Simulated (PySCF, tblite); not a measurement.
# C6H10AlAsS: geometry, infrared bands and NMR shifts

What infrared bands and NMR shifts should C6H10AlAsS (`[CH3][Al]([AsH2])[CH2]c1cccs1`) show?

Computed with tblite 0.8.0 and PySCF 2.14.0, with density-fitted response routines of our own, on a single molecule in the gas phase. Atoms are numbered from 0 throughout.

### 1 The molecule as given

19 atoms, charge 0, multiplicity 1; geometry from: force field or distance geometry start.

Bonds of the start (Å): C0–Al1 2.00, Al1–As2 2.44, Al1–C3 2.00, C3–C4 1.47, C4–C5 1.34, C5–C6 1.35, C6–C7 1.36, C7–S8 1.85, S8–C4 1.61, C0–H9 1.12, C0–H10 1.11, C0–H11 1.10, As2–H12 1.56, As2–H13 1.56, C3–H14 1.11, C3–H15 1.13, C5–H16 1.12, C6–H17 1.10, C7–H18 1.08.

### 2 Relaxing the molecule with GFN2-xTB

What the job is given:

```
{"job": {"kind": "relax", "xc": "GFN2-xTB", "basis": "xTB"}, "charge": 0, "multiplicity": 1}
C     -2.785400    -1.968500    -0.823000
Al    -1.451000    -0.501000    -0.575900
As    -2.349400     1.749800    -0.259400
C      0.108100    -1.023500     0.571300
C      1.324500    -0.256900     0.285000
C      1.731900     0.907400     0.816500
C      2.894000     1.437300     0.377200
C      3.570200     0.745600    -0.582100
S      2.427300    -0.691100    -0.802300
H     -3.660400    -1.594300    -1.411900
H     -2.250600    -2.777200    -1.371500
H     -3.088100    -2.362800     0.154500
H     -3.854800     1.728700    -0.685100
H     -1.580900     2.809500    -1.109400
H      0.275000    -2.111200     0.439800
H     -0.255100    -0.914700     1.634100
H      1.128800     1.418800     1.613700
H      3.304300     2.383800     0.773200
H      4.501900     1.029500    -1.037200
```

Started as:

```
$ OMP_NUM_THREADS=1 python probes_run.py task.json out
```

This one command runs all jobs of the session in turn.

Output:

```text
step      E/eV     max force
  0    -666.90190    6.110
  1    -667.58112    1.600
  2    -667.79091    1.124
  3    -667.99688    0.925
  4    -668.12163    1.309
  5    -668.25908    1.174
  6    -668.35607    0.777
  7    -668.40344    0.686
  8    -668.43326    0.348
  9    -668.44885    0.296
 10    -668.46239    0.309
 11    -668.47478    0.267
 12    -668.48803    0.262
 13    -668.50347    0.311
 14    -668.52046    0.330
 15    -668.53779    0.364
 16    -668.55356    0.320
 17    -668.56675    0.321
 18    -668.57756    0.335
 19    -668.58784    0.305
 20    -668.59834    0.352
 21    -668.60600    0.237
 22    -668.61018    0.134
 23    -668.61317    0.133
 24    -668.61636    0.179
 25    -668.62016    0.188
 26    -668.62408    0.149
 27    -668.62757    0.145
 28    -668.63105    0.175
 29    -668.63519    0.227
 30    -668.63932    0.192
 31    -668.64239    0.138
 32    -668.64455    0.106
 33    -668.64654    0.128
 34    -668.64862    0.126
 35    -668.65030    0.136
 36    -668.65165    0.100
 37    -668.65264    0.075
 38    -668.65384    0.105
 39    -668.65496    0.140
 40    -668.65683    0.171
 41    -668.65876    0.165
 42    -668.66094    0.123
 43    -668.66315    0.105
 44    -668.66563    0.123
 45    -668.66839    0.151
 46    -668.67128    0.145
 47    -668.67398    0.132
 48    -668.67641    0.133
 49    -668.67897    0.147
 50    -668.68257    0.176
 51    -668.68828    0.242
 52    -668.69626    0.313
 53    -668.70521    0.261
 54    -668.71251    0.182
 55    -668.71594    0.133
 56    -668.71913    0.134
 57    -668.72175    0.117
 58    -668.72483    0.102
 59    -668.72614    0.096
 60    -668.72761    0.075
 61    -668.72868    0.073
 62    -668.72957    0.048
 63    -668.73017    0.053
 64    -668.73081    0.046
 65    -668.73162    0.059
 66    -668.73248    0.067
 67    -668.73314    0.052
 68    -668.73365    0.048
 69    -668.73420    0.049
 70    -668.73487    0.064
 71    -668.73552    0.058
 72    -668.73600    0.044
 73    -668.73634    0.044
 74    -668.73666    0.038
 75    -668.73701    0.040
 76    -668.73735    0.039
 77    -668.73765    0.039
 78    -668.73799    0.048
 79    -668.73850    0.077
 80    -668.73934    0.095
 81    -668.74051    0.087
 82    -668.74183    0.097
 83    -668.74312    0.079
 84    -668.74436    0.072
 85    -668.74585    0.092
 86    -668.74776    0.092
 87    -668.74984    0.110
 88    -668.75155    0.113
 89    -668.75325    0.131
 90    -668.75467    0.143
 91    -668.75717    0.126
 92    -668.75989    0.088
 93    -668.76268    0.097
 94    -668.76446    0.088
 95    -668.76622    0.085
 96    -668.76774    0.076
 97    -668.76854    0.122
 98    -668.76922    0.141
 99    -668.77035    0.071
100    -668.77110    0.052
101    -668.77186    0.052
102    -668.77231    0.049
103    -668.77274    0.041
104    -668.77304    0.035
105    -668.77332    0.043
106    -668.77359    0.037
107    -668.77385    0.039
108    -668.77409    0.036
109    -668.77431    0.036
110    -668.77449    0.024
111    -668.77461    0.020
112    -668.77472    0.022
113    -668.77487    0.032
114    -668.77506    0.036
115    -668.77525    0.026
116    -668.77538    0.025
117    -668.77544    0.022
118    -668.77551    0.024
119    -668.77563    0.025
120    -668.77581    0.033
121    -668.77605    0.049
122    -668.77631    0.053
123    -668.77658    0.045
124    -668.77690    0.043
125    -668.77730    0.047
126    -668.77776    0.056
127    -668.77813    0.050
128    -668.77839    0.032
129    -668.77857    0.032
130    -668.77870    0.025
131    -668.77878    0.015
132    -668.77882    0.012
133    -668.77884    0.009
```

Along the way: (not every step is listed)

```tsv
step	energy from step 0 (eV)	largest force (eV/Å)
0	0.0000	6.1096
1	-0.6792	1.5997
2	-0.8890	1.1240
3	-1.0950	0.9254
4	-1.2197	1.3086
5	-1.3572	1.1737
6	-1.4542	0.7771
7	-1.5015	0.6863
8	-1.5314	0.3476
20	-1.6964	0.3522
32	-1.7427	0.1064
44	-1.7637	0.1234
56	-1.8172	0.1338
68	-1.8318	0.0475
80	-1.8374	0.0954
92	-1.8580	0.0884
104	-1.8711	0.0346
116	-1.8735	0.0250
128	-1.8765	0.0318
129	-1.8767	0.0320
130	-1.8768	0.0246
131	-1.8769	0.0152
132	-1.8769	0.0122
133	-1.8769	0.0091
```

Close pairs (by a distance rule), those that changed most:

```tsv
bond	before (Å)	after (Å)	change (Å)
C4–S8	1.608	1.740	+0.132
C7–S8	1.849	1.731	-0.118
C5–C6	1.351	1.417	+0.066
As2–H12	1.565	1.516	-0.049
As2–H13	1.561	1.513	-0.047
C5–H16	1.123	1.078	-0.045
Al1–C3	2.005	2.047	+0.042
C3–H15	1.128	1.094	-0.034
```

The end geometry stands in the next job.

### 3 Vibrational analysis with GFN2-xTB

What the job is given:

```
{"job": {"kind": "ir", "xc": "GFN2-xTB", "basis": "xTB"}, "charge": 0, "multiplicity": 1}
C     -2.633562    -1.758090    -0.923977
Al    -1.468558    -0.403695    -0.047334
As    -1.376185     2.001761    -0.243192
C      0.060367    -1.247075     1.020193
C      1.109066    -0.319365     0.562427
C      1.527673     0.852112     1.129998
C      2.442026     1.574661     0.323773
C      2.684841     0.973612    -0.863551
S      1.809004    -0.511568    -1.019426
H     -3.559495    -1.336085    -1.331567
H     -2.146123    -2.296105    -1.745225
H     -2.927676    -2.523750    -0.195384
H     -2.661421     1.873461    -1.036147
H     -0.607733     1.697808    -1.511109
H      0.271111    -2.269646     0.689721
H      0.008723    -1.245826     2.113416
H      1.237957     1.155624     2.122919
H      2.894539     2.503563     0.624927
H      3.325642     1.287854    -1.662759
```

Output:

```text
mode    cm-1     km/mol
  1     -28.7      0.46
  2      43.8      0.42
  3      57.7      0.18
  4      59.7      0.07
  5      93.6      2.40
  6     107.1      2.99
  7     134.8      3.60
  8     150.3      1.20
  9     228.1     12.57
 10     291.2      0.59
 11     308.6      2.16
 12     435.1     11.94
 13     440.1     14.09
 14     475.9     20.62
 15     496.9     17.35
 16     513.3     11.69
 17     525.8      8.92
 18     529.3      6.84
 19     555.4     27.72
 20     592.9    185.58
 21     652.4    124.55
 22     690.3     14.01
 23     717.7     14.56
 24     725.3      1.04
 25     769.8     20.64
 26     831.1     13.62
 27     835.3      2.24
 28     997.1    127.31
 29    1015.8     16.27
 30    1052.3    122.01
 31    1068.0      3.59
 32    1075.3      5.57
 33    1163.6     25.25
 34    1196.4      4.57
 35    1299.5      3.66
 36    1333.1      8.52
 37    1420.9      9.10
 38    1446.8      2.00
 39    1452.7      1.35
 40    1482.1     63.57
 41    1550.6     11.30
 42    1806.7    785.41
 43    1823.8    388.98
 44    2906.3     22.36
 45    2913.4     16.93
 46    2916.3     43.39
 47    2923.8     12.45
 48    2925.6     23.11
 49    3093.0     19.78
 50    3116.8     26.69
 51    3162.9      8.97
```

The strongest bands and the atoms that carry them (share of the mass-weighted mode):

```tsv
cm⁻¹	km/mol	atoms
593	185.6	Al1 30 %, C3 25 %, H14 10 %
652	124.5	Al1 44 %, C0 37 %
997	127.3	H13 49 %, H12 49 %
1052	122.0	H14 39 %, H15 26 %, C3 24 %
1482	63.6	C6 29 %, C4 24 %, C7 21 %, C5 16 %
1807	785.4	H12 82 %, H13 17 %
1824	389.0	H13 82 %, H12 17 %
2916	43.4	H9 57 %, H14 26 %
```

### 4 NMR shieldings: PBE0/pcSseg-1

Settings changed since step 3:

```diff
@@ -1,2 +1,2 @@
-{"job": {"kind": "ir", "xc": "GFN2-xTB", "basis": "xTB"}, "charge": 0, "multiplicity": 1}
+{"job": {"kind": "nmr", "xc": "PBE0", "basis": "pcSseg-1"}, "charge": 0, "multiplicity": 1}
 C     -2.633562    -1.758090    -0.923977
```

Level: GIAO PBE0/pcSseg-1 NMR shielding, non-relativistic, gas phase.

Output:

```text
coarse grid: 75800 points
cycle   1  E = -3109.9733818726  dE =  3.343e-01  |g| = 8.336e-01  |ddm| = 4.299e+00
cycle   2  E = -3109.9387616720  dE =  3.462e-02  |g| = 7.612e-01  |ddm| = 1.160e+00
cycle   3  E = -3110.0502340543  dE = -1.115e-01  |g| = 1.955e-01  |ddm| = 8.764e-01
cycle   4  E = -3110.0599169844  dE = -9.683e-03  |g| = 7.422e-02  |ddm| = 3.072e-01
cycle   5  E = -3110.0612789572  dE = -1.362e-03  |g| = 1.524e-02  |ddm| = 9.298e-02
cycle   6  E = -3110.0613418854  dE = -6.293e-05  |g| = 3.745e-03  |ddm| = 1.996e-02
cycle   7  E = -3110.0613449409  dE = -3.056e-06  |g| = 1.519e-03  |ddm| = 5.125e-03
final grid: 157680 points
cycle   8  E = -3110.0614188198  dE =  1.501e-06  |g| = 2.788e-03  |ddm| = 4.898e-03
cycle   9  E = -3110.0614124197  dE =  6.400e-06  |g| = 5.522e-03  |ddm| = 8.936e-03
cycle  10  E = -3110.0614209977  dE = -8.578e-06  |g| = 3.262e-04  |ddm| = 5.959e-03
cycle  11  E = -3110.0614210239  dE = -2.618e-08  |g| = 3.899e-05  |ddm| = 3.435e-04
cycle  12  E = -3110.0614210242  dE = -3.188e-10  |g| = 8.886e-06  |ddm| = 5.380e-05
converged SCF energy = -3110.0614210242

GIAO shielding tensors (ppm)
atom      isotropic    diamagn.    paramagn.     s11        s22        s33       span
  0 C      187.957     251.062     -63.105    180.348    185.123    198.399     18.051
  1 Al     272.564     796.565    -524.002    155.816    286.330    375.545    219.729
  2 As    2082.721    2879.958    -797.236   1943.885   2055.275   2249.004    305.119
  3 C      158.960     251.409     -92.450    136.216    161.332    179.332     43.116
  4 C       31.894     265.230    -233.336    -46.990     14.955    127.716    174.706
  5 C       58.963     251.821    -192.858    -16.665     51.703    141.850    158.515
  6 C       50.936     254.627    -203.691    -35.012     38.413    149.406    184.418
  7 C       59.407     263.182    -203.775    -22.805     62.748    138.278    161.083
  8 S      279.522    1059.106    -779.585    114.725    334.245    389.595    274.870
  9 H       31.549      28.616       2.934     26.514     29.472     38.661     12.147
 10 H       31.356      30.224       1.132     26.898     29.223     37.946     11.048
 11 H       31.511      29.085       2.426     27.180     29.028     38.323     11.143
 12 H       31.004      29.488       1.516     23.588     24.780     44.643     21.055
 13 H       31.646      30.968       0.677     22.767     29.407     42.764     19.997
 14 H       29.140      31.786      -2.646     24.834     27.950     34.634      9.799
 15 H       28.832      31.464      -2.632     24.060     27.190     35.244     11.184
 16 H       25.183      33.282      -8.099     22.575     24.070     28.902      6.327
 17 H       24.582      30.215      -5.633     21.982     24.607     27.158      5.176
 18 H       25.034      31.446      -6.412     22.041     24.329     28.730      6.689
```

Wall time 74 s (1 thread of Arm Neoverse V2, shared host); peak memory 1.1 GiB.

Shifts follow as δ = σ(reference) − σ, with reference shieldings (ppm) from runs at the same level and on the same kind of geometry: 1H TMS 31.72, 13C TMS 186.9, 33S CS2 504, 27Al AlH4- 490.0, 75As AsH3 1989. The references are single molecules in the gas phase. Shifts against hydride references such as AlH4− lie on their own scale. Atoms listed in one row are averaged.

```tsv
atoms	environment	σ (ppm)	δ (ppm)
C4	substituted aromatic carbon next to the ring sulfur	31.9	155.0
C6	aromatic CH	50.9	136.0
C5	aromatic CH	59.0	128.0
C7	aromatic CH next to the ring sulfur	59.4	127.5
C3	sp3 CH2 bonded to Al, on an aromatic ring	159.0	28.0
C0	methyl carbon bonded to Al	188.0	-1.0
H17	hydrogen on an aromatic CH	24.58	7.13
H18	hydrogen on an aromatic CH next to the ring sulfur	25.03	6.68
H16	hydrogen on an aromatic CH	25.18	6.53
H14, H15	hydrogen on an sp3 CH2 bonded to Al, on an aromatic ring	28.99	2.73
H12, H13	hydrogen on an arsenic bonded to Al	31.32	0.39
H9, H10, H11	hydrogen on a methyl carbon bonded to Al	31.47	0.25
Al1	aluminium bonded to 2 C, As	272.6	217.4
As2	arsenic bonded to Al, 2 H	2083	-94
S8	aromatic ring sulfur	280	224
```

Charges from the same density, by scheme (e):

```tsv
atoms	Mulliken	IAO	Hirshfeld	ESP fit
C0	-0.70	-0.79	-0.28	-0.83
Al1	0.95	0.83	0.46	0.84
As2	-0.43	-0.14	-0.04	-0.27
C3	-0.42	-0.60	-0.22	-0.75
C4	-0.45	-0.12	-0.03	0.13
C5	-0.03	-0.22	-0.09	-0.20
C6	-0.03	-0.17	-0.07	-0.22
C7	-0.26	-0.33	-0.09	-0.25
S8	0.23	0.30	0.10	0.00
```

Mayer bond orders: C0–Al1 0.88, Al1–As2 0.92, Al1–C3 0.74, C3–C4 1.03, C4–C5 1.52, C5–C6 1.26, C6–C7 1.60, C7–S8 1.12, S8–C4 1.14.

Ring of atoms C4, C5, C6, C7, S8: NICS(0) -11.4, NICS(1) -10.3, NICS(1)zz -25.9 ppm (means of both faces).

### 5 What came out

```
                                                              quantity                                       value
                             strongest single infrared mode (GFN2-xTB)                       1807 cm⁻¹, 785 km/mol
                                          zero-point energy (GFN2-xTB)                               80.6 kcal/mol
                                13C shifts against TMS (PBE0/pcSseg-1)  155.0, 136.0, 128.0, 127.5, 28.0, -1.0 ppm
1H shifts against TMS (PBE0/pcSseg-1, means over atoms taken as alike)      7.13, 6.68, 6.53, 2.73, 0.39, 0.25 ppm
                             27Al shifts against AlH4- (PBE0/pcSseg-1)                                   217.4 ppm
                              75As shifts against AsH3 (PBE0/pcSseg-1)                                     -94 ppm
                                33S shifts against CS2 (PBE0/pcSseg-1)                                     224 ppm
```

In words: Relaxing lowered the energy by 1.877 eV in 133 steps; the close pair that moved most is C4–S8, from 1.608 to 1.740 Å. The lowest mode is imaginary (29i cm⁻¹), so the xTB geometry is not a minimum. The strongest single mode, at 1807 cm⁻¹, moves mainly H12. GFN2-xTB is a fitted tight-binding method: band positions and strengths are rough. Its intensities can rank the bands wrongly. At PBE0/pcSseg-1: The widest tensor belongs to As2: span 305 ppm, with a paramagnetic part of -797 ppm. NICS(1)zz of -26 ppm above the planar ring from C4 marks a diatropic (aromatic) ring current. Spin-orbit coupling is left out, which matters for shieldings and couplings at and beside the heavy atoms.
